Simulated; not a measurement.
# Sc3Be: a trial structure relaxed, part 3 of 3

Where does Sc3Be go from the start given, Ni3Sn (D0_19) type (P6_3/mmc, No. 194)?

DFT r2SCAN, scalar-relativistic, plane waves, PAW. Earlier steps stand in the parts before.

**4. The relaxation**

Contents of input.yaml:

```yaml
crystal:
  lattice:
    - [6.1764272165, 0.0, 0.0]
    - [-3.0882136083, 5.3489428742, 0.0]
    - [0.0, 0.0, 4.8210719014]
  atoms:
    - { symbol: Sc, position: [0.8253226341, 0.6506452683, 0.25] }
    - { symbol: Sc, position: [0.1746773659, 0.8253226341, 0.75] }
    - { symbol: Sc, position: [0.3493547317, 0.1746773659, 0.25] }
    - { symbol: Sc, position: [0.1746773659, 0.3493547317, 0.75] }
    - { symbol: Sc, position: [0.8253226341, 0.1746773659, 0.25] }
    - { symbol: Sc, position: [0.6506452683, 0.8253226341, 0.75] }
    - { symbol: Be, position: [0.3333333333, 0.6666666667, 0.25] }
    - { symbol: Be, position: [0.6666666667, 0.3333333333, 0.75] }
basis:
  ecutwfc: 500
kpoints:
  mp_grid: { grid: [6, 6, 8] }
hamiltonian:
  xc: r2scan
scf:
  occupations: { method: gaussian, width: 0.1 }
output:
  forces: true
  stress: true
  eigenvalues: true
relax:
  adjacent_minimum: "off"
  f_tol: 0.01
  max_steps: 80
  cell: { stress_tol: 0.05 }
```

Started as:

```sh
$ dft run input.yaml --threads 1 --pin off --max-ram 2560MiB --backend cpu --events-out ev --progress --plain --runs-dir out
```

Log:

```text
Warning: RAYON_NUM_THREADS=1 ignored (pool sized by the plan → 1); use --threads N
Engine: dft, x86_64-unknown-linux-gnu
Pseudopotentials: kind: paw
Pseudopotential: Sc, paw, valence charge 11, recommended cutoff 500 eV (meta_gga), Sc.paw
Pseudopotential: Be, paw, valence charge 2, recommended cutoff 500 eV (meta_gga), Be.paw
Functional definition: r2SCAN
  parameter k0 = 0.174
  parameter k1 = 0.065
  parameter a1 = 4.9479
  exchange = r2scan_x(k0 = k0, k1 = k1, a1 = a1)
  correlation = r2scan_c
Crystal: 8 atoms, lattice volume = 159.275 Å³
Basis set: ecut = 500 eV, 4061 PW (Γ), exchange–correlation on 192×192×144 points (64 copies of the dense FFT grid, shifted against one another)
Bands: 43, of which v1, the nominal top of the filled ones, is band 35 counted from 1 (34 counted from 0)
Symmetry: 24 space group operations
Space group: P63/mmc (ITA 194), of the structure as read, at distance tolerance 5.4e-5 Å
k-points: 35 of 288
Non-local potential: Sc, projectors of the file, l = 0: 3, l = 1: 2, l = 2: 3, l = 3: 1
Non-local potential: Be, projectors of the file, l = 0: 2, l = 1: 2, l = 2: 1
PAW form: soft (Blöchl's): semilocal exchange-correlation on the pseudo side does not see the compensation charge
PAW frozen core: Sc, regenerated for the run's functional (the file was generated under x = pbe(κ = 0.804, μ = 0.2195149727645171), c = pbe(β = 0.06672455060314922))
PAW frozen core: Be, regenerated for the run's functional (the file was generated under x = pbe(κ = 0.804, μ = 0.2195149727645171), c = pbe(β = 0.06672455060314922))
PAW one-centre angular grid: Sc, 590 points (default); XC on 160 Gauss nodes
PAW one-centre angular grid: Be, 302 points (default); XC on 255 of its mesh's 2635 points in the sphere
Initial density: superposition of atomic densities (neutral atoms: chi_scale 0, normalization atom), corrected by the library's trained network
Initial wavefunctions: pseudopotential atomic-orbital guess
Functional: x = r2scan, c = r2scan; τ floored in thin density (d = 2e-4 eV/Å³)
SCF iter   1: F=—  HF=-13029.350129 eV  |F-HF|=—  |Δ(HF+E_count)|=         —  Δρ=1.33e-2  dr2=4.43e-1  dr2_τ=5.23e-2  ethr=1.77e-3  ⟨swp⟩=7.5  Hψ=6905  notcnv=0
preconditioner: auto → Kerker (q_TF=auto, 2.379 Å⁻¹)  [metal: Δε(μ)=0.022 eV  Ē_g=2.855 eV  σ=0.100 eV  W_gap=0.12  n_scr=32 (ndim 8)  ℏωp=13.8 eV  f_vac=0.000  D(μ)=8.92/eV (n_scr^D=82)]
SCF iter   2: F=—  HF=-13029.471209 eV  |F-HF|=—  |Δ(HF+E_count)|=   1.21e-1  Δρ=5.46e-3  dr2=9.40e-2  dr2_τ=2.27e-3  ethr=6.33e-4  ⟨swp⟩=3.0  Hψ=3023  notcnv=0  defer=22
SCF iter   3: F=—  HF=-13029.455732 eV  |F-HF|=—  |Δ(HF+E_count)|=   1.55e-2  Δρ=1.54e-3  dr2=5.64e-3  dr2_τ=3.88e-4  ethr=1.34e-4  ⟨swp⟩=2.0  Hψ=2110  notcnv=0  defer=22
SCF iter   4: F=—  HF=-13029.456718 eV  |F-HF|=—  |Δ(HF+E_count)|=   9.86e-4  Δρ=3.89e-4  dr2=3.80e-4  dr2_τ=8.49e-6  ethr=8.06e-6  ⟨swp⟩=2.0  Hψ=1859  notcnv=0  defer=22
SCF iter   5: F=—  HF=-13029.456799 eV  |F-HF|=—  |Δ(HF+E_count)|=   8.16e-5  Δρ=5.85e-5  dr2=4.15e-6  dr2_τ=6.32e-7  ethr=5.42e-7  ⟨swp⟩=2.0  Hψ=1854  notcnv=0  defer=22
SCF iter   6: F=—  HF=-13029.456754 eV  |F-HF|=—  |Δ(HF+E_count)|=   4.49e-5  Δρ=1.55e-5  dr2=2.74e-7  dr2_τ=2.92e-8  ethr=5.93e-9  ⟨swp⟩=3.0  Hψ=2842  notcnv=0  defer=22
SCF iter   7: F=-13029.456754 eV  HF=-13029.456754 eV  |F-HF|=5.47e-9  |Δ(HF+E_count)|=   1.33e-7  Δρ=4.81e-6  dr2=3.91e-8  dr2_τ=1.57e-9  ethr=1.43e-10  ⟨swp⟩=7.7  Hψ=5484  notcnv=0
SCF 1 converged in 7 iterations: F = -13029.456754 eV  dr2 = 3.91e-8
relax step   1: F+E_penalty+E_count = -13029.45675428 eV  Δ(F+E_penalty+E_count) = +0.000e0 eV  max|allowed force component| = 3.584e-2 eV/Å  Δτ_max = 0.0000 Å  P = +0.141 GPa  Ω = 159.275 Å³  (7 SCF iters, dr2 threshold 1.00e-7 eV, accepted)
Crystal: 8 atoms, lattice volume = 159.965 Å³
Basis set: ecut = 500 eV, 4121 PW (Γ), exchange–correlation on 192×192×144 points (64 copies of the dense FFT grid, shifted against one another)
Initial density: handed on by an earlier stage of this run
Initial wavefunctions: those handed on with the density
iter 1 solved again at ethr=4.56e-6 eV; its pass at ethr=3.10e-3 eV (dr2=3.19e-3 eV) is discarded
SCF iter   1: F=—  HF=-13029.445182 eV  |F-HF|=—  |Δ(HF+E_count)|=         —  Δρ=1.01e-3  dr2=3.21e-3  dr2_τ=1.14e-2  ethr=4.56e-6  ⟨swp⟩=2.2  Hψ=7663  notcnv=0
preconditioner: auto → Kerker (q_TF=auto, 2.377 Å⁻¹)  [metal: Δε(μ)=0.020 eV  Ē_g=2.731 eV  σ=0.100 eV  W_gap=0.11  n_scr=32 (ndim 8)  ℏωp=13.8 eV  f_vac=0.000  D(μ)=9.45/eV (n_scr^D=82)]
SCF iter   2: F=—  HF=-13029.457539 eV  |F-HF|=—  |Δ(HF+E_count)|=   1.24e-2  Δρ=4.17e-4  dr2=6.69e-4  dr2_τ=1.96e-5  ethr=4.56e-6  ⟨swp⟩=2.0  Hψ=2600  notcnv=0
SCF iter   3: F=—  HF=-13029.457525 eV  |F-HF|=—  |Δ(HF+E_count)|=   1.42e-5  Δρ=2.10e-4  dr2=1.68e-4  dr2_τ=2.42e-6  ethr=9.56e-7  ⟨swp⟩=2.0  Hψ=1667  notcnv=0
SCF iter   4: F=—  HF=-13029.457478 eV  |F-HF|=—  |Δ(HF+E_count)|=   4.72e-5  Δρ=4.13e-5  dr2=4.14e-6  dr2_τ=2.32e-7  ethr=2.40e-7  ⟨swp⟩=2.0  Hψ=1899  notcnv=0
SCF iter   5: F=-13029.457478 eV  HF=-13029.457479 eV  |F-HF|=5.20e-8  |Δ(HF+E_count)|=   4.88e-7  Δρ=1.27e-5  dr2=3.46e-7  dr2_τ=1.30e-8  ethr=6.28e-10  ⟨swp⟩=3.8  Hψ=5450  notcnv=0
SCF 2 converged in 5 iterations: F = -13029.457478 eV  dr2 = 3.46e-7
relax step   2: F+E_penalty+E_count = -13029.45747845 eV  Δ(F+E_penalty+E_count) = -7.242e-4 eV  max|allowed force component| = 6.715e-2 eV/Å  Δτ_max = 0.0040 Å  P = -0.141 GPa  Ω = 159.965 Å³  energy of the carried Pulay correction = -3.561e-4 eV  (5 SCF iters, dr2 threshold 4.40e-7 eV, accepted)
Crystal: 8 atoms, lattice volume = 159.653 Å³
Basis set: ecut = 500 eV, 4049 PW (Γ), exchange–correlation on 192×192×144 points (64 copies of the dense FFT grid, shifted against one another)
iter 1 solved again at ethr=3.07e-6 eV; its pass at ethr=3.10e-3 eV (dr2=2.15e-3 eV) is discarded
SCF iter   1: F=—  HF=-13029.454850 eV  |F-HF|=—  |Δ(HF+E_count)|=         —  Δρ=7.09e-4  dr2=2.21e-3  dr2_τ=6.93e-3  ethr=3.07e-6  ⟨swp⟩=3.0  Hψ=6768  notcnv=0
preconditioner: auto → Kerker (q_TF=auto, 2.378 Å⁻¹)  [metal: Δε(μ)=0.004 eV  Ē_g=2.737 eV  σ=0.100 eV  W_gap=0.02  n_scr=32 (ndim 8)  ℏωp=13.8 eV  f_vac=0.000  D(μ)=9.47/eV (n_scr^D=82)]
SCF iter   2: F=—  HF=-13029.459471 eV  |F-HF|=—  |Δ(HF+E_count)|=   4.62e-3  Δρ=3.18e-4  dr2=6.30e-4  dr2_τ=7.13e-6  ethr=3.07e-6  ⟨swp⟩=2.0  Hψ=2495  notcnv=0
SCF iter   3: F=—  HF=-13029.459386 eV  |F-HF|=—  |Δ(HF+E_count)|=   8.47e-5  Δρ=1.26e-4  dr2=8.19e-5  dr2_τ=1.51e-6  ethr=9.01e-7  ⟨swp⟩=2.0  Hψ=1812  notcnv=0
SCF iter   4: F=—  HF=-13029.459323 eV  |F-HF|=—  |Δ(HF+E_count)|=   6.33e-5  Δρ=3.57e-5  dr2=3.14e-6  dr2_τ=1.34e-7  ethr=1.17e-7  ⟨swp⟩=2.0  Hψ=1888  notcnv=0
SCF iter   5: F=-13029.459323 eV  HF=-13029.459323 eV  |F-HF|=1.93e-8  |Δ(HF+E_count)|=   1.43e-7  Δρ=9.12e-6  dr2=1.61e-7  dr2_τ=8.92e-9  ethr=4.03e-10  ⟨swp⟩=3.6  Hψ=5316  notcnv=0
SCF 3 converged in 5 iterations: F = -13029.459323 eV  dr2 = 1.61e-7
relax step   3: F+E_penalty+E_count = -13029.45932291 eV  Δ(F+E_penalty+E_count) = -1.844e-3 eV  max|allowed force component| = 1.920e-3 eV/Å  Δτ_max = 0.0043 Å  P = -0.029 GPa  Ω = 159.653 Å³  energy of the carried Pulay correction = -1.952e-4 eV  (5 SCF iters, dr2 threshold 2.82e-7 eV, accepted)
Initial wavefunctions: pseudopotential atomic-orbital guess (no wavefunctions were taken with the density)
iter 1 solved again at ethr=3.48e-8 eV; its pass at ethr=3.10e-3 eV (dr2=2.43e-5 eV) is discarded
SCF iter   1: F=—  HF=-13029.459556 eV  |F-HF|=—  |Δ(HF+E_count)|=         —  Δρ=2.06e-5  dr2=2.24e-7  dr2_τ=6.69e-7  ethr=3.48e-8  ⟨swp⟩=4.2  Hψ=10705  notcnv=0
preconditioner: auto → Kerker (q_TF=auto, 2.378 Å⁻¹)  [metal: Δε(μ)=0.015 eV  Ē_g=2.738 eV  σ=0.100 eV  W_gap=0.08  n_scr=32 (ndim 8)  ℏωp=13.8 eV  f_vac=0.000  D(μ)=9.48/eV (n_scr^D=82)]
SCF iter   2: F=—  HF=-13029.459517 eV  |F-HF|=—  |Δ(HF+E_count)|=   3.88e-5  Δρ=1.13e-5  dr2=9.03e-8  dr2_τ=3.61e-8  ethr=3.20e-10  ⟨swp⟩=2.2  Hψ=2300  notcnv=0
SCF iter   3: F=—  HF=-13029.459517 eV  |F-HF|=—  |Δ(HF+E_count)|=   5.88e-8  Δρ=1.40e-6  dr2=4.07e-9  dr2_τ=2.81e-10  ethr=1.29e-10  ⟨swp⟩=3.0  Hψ=2908  notcnv=0
SCF iter   4: F=—  HF=-13029.459517 eV  |F-HF|=—  |Δ(HF+E_count)|=  2.04e-10  Δρ=5.22e-7  dr2=2.99e-10  dr2_τ=8.22e-11  ethr=5.82e-12  ⟨swp⟩=2.0  Hψ=1898  notcnv=0
SCF iter   5: F=-13029.459517 eV  HF=-13029.459517 eV  |F-HF|=7.28e-12  |Δ(HF+E_count)|=  6.18e-11  Δρ=1.23e-7  dr2=2.15e-11  dr2_τ=2.65e-12  ethr=1.00e-12  ⟨swp⟩=4.6  Hψ=4777  notcnv=0
SCF 4 converged in 5 iterations: F = -13029.459517 eV  dr2 = 2.15e-11
relax step   4: F+E_penalty+E_count = -13029.45951711 eV  Δ(F+E_penalty+E_count) = -1.942e-4 eV  max|allowed force component| = 1.789e-3 eV/Å  Δτ_max = 0.0000 Å  P = -0.028 GPa  Ω = 159.653 Å³  stress off target by 4.47e-2 GPa  SCF on the basis re-selected at this cell (its energy is not comparable with the rows above)  (5 SCF iters)
basis re-selected at this cell: Δ(F+E_penalty+E_count) = -1.942e-4 eV, ΔP = +0.001 GPa vs the last step (what re-selecting the basis moved, of the pressure what is left beyond the Pulay correction that the steps carried, after the strain that the cell walked since its last selection, with what the two solves' SCF thresholds leave and, on support functions, any second-order correction that the steps lacked; it is no measure of the basis error at this ecutwfc). This SCF's stress stands 4.47e-2 GPa from its target on what of the cell is left free (relax.cell.stress_tol is 5.00e-2 GPa) and its largest allowed force component is 1.79e-3 eV/Å (relax.f_tol is 1.00e-2 eV/Å): within both
SCF converged after 5 iterations
Free energy (F): -13029.459517 eV
Harris-Foulkes:  -13029.459517 eV  (|F-HF|=7.28e-12)
Internal energy: -13029.412099 eV  (E = F + TS)
E sigma→0 (E₀):  -13029.435808 eV
Entropy (-TS):   -0.047418 eV (-5.927 meV/atom)
Fermi energy:    9.455854 eV
--- Per-component energies (eV) ---
  E_band       = -1051.646069
  E_kinetic    = 1601.590750
  E_local      = -5231.751769  (includes V_loc(G=0)·N_el)
  E_nonlocal   = 502.439194
  E_hartree    = 1821.608885
  E_xc         = -637.082814
  E_vxc        = -891.160386  (∫ρ·V_xc dr)
  E_paw        = -5906.880764  (= ΣΔE_a)
  E_vpaw       = -733.231801  (= ΣTr[D̂ρ^β])
  E_aug_tail   = 0.000029  (compensation charges beyond the density's cutoff)
  E_vtau       = 57.250042  (kinetic-family band-sum trace: ∫τ·v_τ [+ j·A + Jᵃ·Aᵃ] dr)
  E_ewald      = -5177.880604
  E_core_change = -1.455005  (= ΣΔE_core)
  E_smearing   = -0.047418  (= −TS)
  E_closure    = -0.000000  (closes the sum)
  Σ components = -13029.459517   (vs F -13029.459517, Δ=0.00e0)
--- Forces (eV/Å), atoms counted from 1 ---
  atom   1  Sc     0.00000000    -0.00178864     0.00000000
  atom   2  Sc     0.00154901    -0.00089432    -0.00000000
  atom   3  Sc     0.00154901     0.00089432     0.00000000
  atom   4  Sc    -0.00000000     0.00178864    -0.00000000
  atom   5  Sc    -0.00154901     0.00089432     0.00000000
  atom   6  Sc    -0.00154901    -0.00089432    -0.00000000
  atom   7  Be     0.00000000    -0.00000000     0.00000000
  atom   8  Be    -0.00000000     0.00000000    -0.00000000
  max |Σ_I F_I| component: 6.51e-18 eV/Å
--- Stress (GPa, compression-positive) ---
       -0.020309       0.000000       0.000000
        0.000000      -0.020309      -0.000000
        0.000000      -0.000000      -0.044739
  P = ⅓ Tr σ = -0.0285 GPa (-0.285 kbar)
--- Band table (eV; the first three rows and the last of 35) ---
  k-point 0: bands = ["-42.1944", "-42.1048", "-42.1048", "-42.1018", "-42.0605", "-42.0605", "-20.1398", "-20.0750", "-19.9984", "-19.9035", "-19.9035", "-19.8855", "-19.8855", "-19.8669", "-19.8669", "-19.7241", "-19.6663", "-19.6663", "-19.6089", "-19.5640", "-19.5640", "-19.5445", "-19.5445", "-19.5327", "3.0965", "5.9839", "7.5779", "7.7567", "7.8138", "7.8138", "8.0292", "8.0292", "8.2408", "9.0113", "9.0113", "9.4856", "9.4856", "9.5155", "9.7199", "9.8940", "10.8242", "10.8242", "10.9761"]
  k-point 1: bands = ["-42.1909", "-42.1054", "-42.1031", "-42.1031", "-42.0622", "-42.0622", "-20.1378", "-20.0804", "-19.9815", "-19.9550", "-19.9550", "-19.8859", "-19.8859", "-19.8231", "-19.8231", "-19.7169", "-19.6585", "-19.6585", "-19.6241", "-19.5645", "-19.5645", "-19.5438", "-19.5438", "-19.5402", "3.2156", "5.9349", "7.4551", "7.8417", "7.9184", "7.9184", "7.9956", "8.0537", "8.0537", "9.0643", "9.0643", "9.4050", "9.4050", "9.6256", "9.8191", "9.9098", "10.8887", "10.8887", "11.0596"]
  k-point 2: bands = ["-42.1809", "-42.1155", "-42.0983", "-42.0983", "-42.0670", "-42.0670", "-20.1319", "-20.0907", "-19.9954", "-19.9954", "-19.9378", "-19.9285", "-19.9285", "-19.7519", "-19.7519", "-19.6964", "-19.6670", "-19.6453", "-19.6453", "-19.5653", "-19.5653", "-19.5612", "-19.5441", "-19.5441", "3.5630", "5.7800", "7.1862", "7.3046", "8.1290", "8.1290", "8.2018", "8.2018", "8.2946", "9.2083", "9.2083", "9.2135", "9.2135", "9.7733", "9.9729", "9.9890", "10.9995", "10.9995", "11.0377"]
  k-point 34: bands = ["-42.1317", "-42.1317", "-42.0994", "-42.0994", "-42.0826", "-42.0826", "-19.9898", "-19.9898", "-19.9846", "-19.9846", "-19.9129", "-19.9129", "-19.8499", "-19.8499", "-19.7781", "-19.7781", "-19.7105", "-19.7105", "-19.6246", "-19.6246", "-19.5683", "-19.5683", "-19.5670", "-19.5670", "5.7287", "5.7287", "6.5049", "6.5049", "6.9806", "6.9806", "8.5561", "8.5561", "8.9153", "8.9153", "9.7585", "9.7585", "9.9201", "9.9201", "10.1792", "10.1792", "10.8980", "10.8980", "10.9530"]
--- Relaxed structure (3 steps of the walk, 3 accepted, 1 SCFs on fresh bases) ---
  F+E_penalty+E_count = -13029.45951711 eV   max|allowed force component| = 1.789e-3 eV/Å   (the final SCF, on the basis selected at the relaxed cell)
  cell:  # Å, volume = 159.6529 Å³
    - [6.20057693303956, 2.898022342291563e-11, -9.143594123153682e-35]
    - [-3.1002884665448778, 5.36985714211757, 2.9119409918859594e-34]
    - [1.4274247282463453e-35, 2.212508328781835e-34, 4.794927781156905]
  atoms:
    - { symbol: Sc, position: [0.8252904968801527, 0.6505809937603056, 0.25000000000000006] }
    - { symbol: Sc, position: [0.1747095031198472, 0.8252904968801528, 0.75] }
    - { symbol: Sc, position: [0.34941900623969424, 0.17470950311984715, 0.25000000000000006] }
    - { symbol: Sc, position: [0.17470950311984715, 0.3494190062396943, 0.75] }
    - { symbol: Sc, position: [0.8252904968801525, 0.17470950311984715, 0.25000000000000006] }
    - { symbol: Sc, position: [0.6505809937603055, 0.8252904968801528, 0.75] }
    - { symbol: Be, position: [0.3333333333333333, 0.6666666666666666, 0.25000000000000006] }
    - { symbol: Be, position: [0.6666666666666665, 0.3333333333333333, 0.75] }
```

Run time: 88 s. Hardware: 1 thread of Intel Xeon 6975P-C (Granite Rapids), shared host; peak memory 0.92 GiB.

The steps of the relaxation:

```
step  E - E(step 1) (eV/cell)  largest force component (eV/Å)  pressure (GPa)  volume (Å³)
   1                   0.0000                          0.0358            0.14       159.28
   2                  -0.0007                          0.0672           -0.14       159.96
   3                  -0.0026                          0.0019           -0.03       159.65
   4                  -0.0028                          0.0018           -0.03       159.65
```

Step 1 is the start. Step 4 repeats the geometry before it on a plane-wave basis chosen anew for that cell, so its energy need not be comparable with the rows above.

|  | before | after | change |
| --- | --- | --- | --- |
| a (Å) | 6.176 | 6.201 | +0.4 % |
| b (Å) | 6.176 | 6.201 | +0.4 % |
| c (Å) | 4.821 | 4.795 | -0.5 % |
| volume (Å³/atom) | 19.91 | 19.96 | +0.2 % |
| shortest distance (Å) | 2.940 | 2.941 | 0.0 % |
| space group (0.01 Å) | P6_3/mmc | P6_3/mmc | same |

The run keeps the 24 symmetry operations of the start, so it could not have lowered the symmetry.

**5. Changing settings: eigensolver.kind davidson**

Contents of input.yaml:

```yaml
crystal:
  lattice:
    - [6.200576933, 0.0, 0.0]
    - [-3.1002884665, 5.3698571421, 0.0]
    - [0.0, 0.0, 4.7949277812]
  atoms:
    - { symbol: Sc, position: [0.8252904969, 0.6505809938, 0.25] }
    - { symbol: Sc, position: [0.1747095031, 0.8252904969, 0.75] }
    - { symbol: Sc, position: [0.3494190062, 0.1747095031, 0.25] }
    - { symbol: Sc, position: [0.1747095031, 0.3494190062, 0.75] }
    - { symbol: Sc, position: [0.8252904969, 0.1747095031, 0.25] }
    - { symbol: Sc, position: [0.6505809938, 0.8252904969, 0.75] }
    - { symbol: Be, position: [0.3333333333, 0.6666666667, 0.25] }
    - { symbol: Be, position: [0.6666666667, 0.3333333333, 0.75] }
basis:
  ecutwfc: 500
kpoints:
  mp_grid: { grid: [6, 6, 8] }
hamiltonian:
  xc: r2scan
scf:
  occupations: { method: gaussian, width: 0.1 }
  eigensolver: { kind: davidson }
output:
  forces: true
  eigenvalues: true
  stress: true
```

Started as:

```sh
$ dft run input.yaml --threads 1 --pin off --max-ram 2560MiB --backend cpu --events-out ev --progress --plain --runs-dir out
```

Log, shortened:

```text
Warning: RAYON_NUM_THREADS=1 ignored (pool sized by the plan → 1); use --threads N
[...]
[... 4 set-up lines as earlier in the session ...]
[...]
Crystal: 8 atoms, lattice volume = 159.653 Å³
[...]
  atom   5  Sc    -0.00154110     0.00088976     0.00000000
  atom   6  Sc    -0.00154110    -0.00088976     0.00000000
  atom   7  Be     0.00000000    -0.00000000     0.00000000
  atom   8  Be     0.00000000     0.00000000     0.00000000
[...]
--- Stress (GPa, compression-positive) ---
       -0.020297       0.000000       0.000000
       -0.000000      -0.020297       0.000000
        0.000000       0.000000      -0.044352
  P = ⅓ Tr σ = -0.0283 GPa (-0.283 kbar)
--- Band table (eV; the first three rows and the last of 35) ---
[...]
```

It took 25 s on 1 thread of Intel Xeon 6975P-C (Granite Rapids), shared host; peak memory 0.91 GiB.

| run | ending | energy change | pressure (GPa) | gap (eV) | force (eV/Å) | cycles | time |
| --- | --- | --- | --- | --- | --- | --- | --- |
| step 4 | converged | 0 | 0.0 | 0.00 | 0.00 | - | 88 s |
| variant | converged | 0.0 meV/atom | 0.0 | 0.00 | 0.00 | 8 | 25 s |

Same state: the changed solver leaves the energy within 0.5 meV/atom.

**6. Results**

What follows sums up all 3 parts. Changes of volume or cell count from the first structure of part 1.

| quantity | value |
| --- | --- |
| cell | a = 6.201 Å, b = 6.201 Å, c = 4.795 Å, α = 90.00°, β = 90.00°, γ = 120.00° |
| space group | P6_3/mmc (No. 194) |
| volume | 19.96 Å³/atom |
| gap on the mesh | none (metal) |

The space group stayed P6_3/mmc, and from the first guess the volume went from 16.61 to 19.96 Å³/atom.
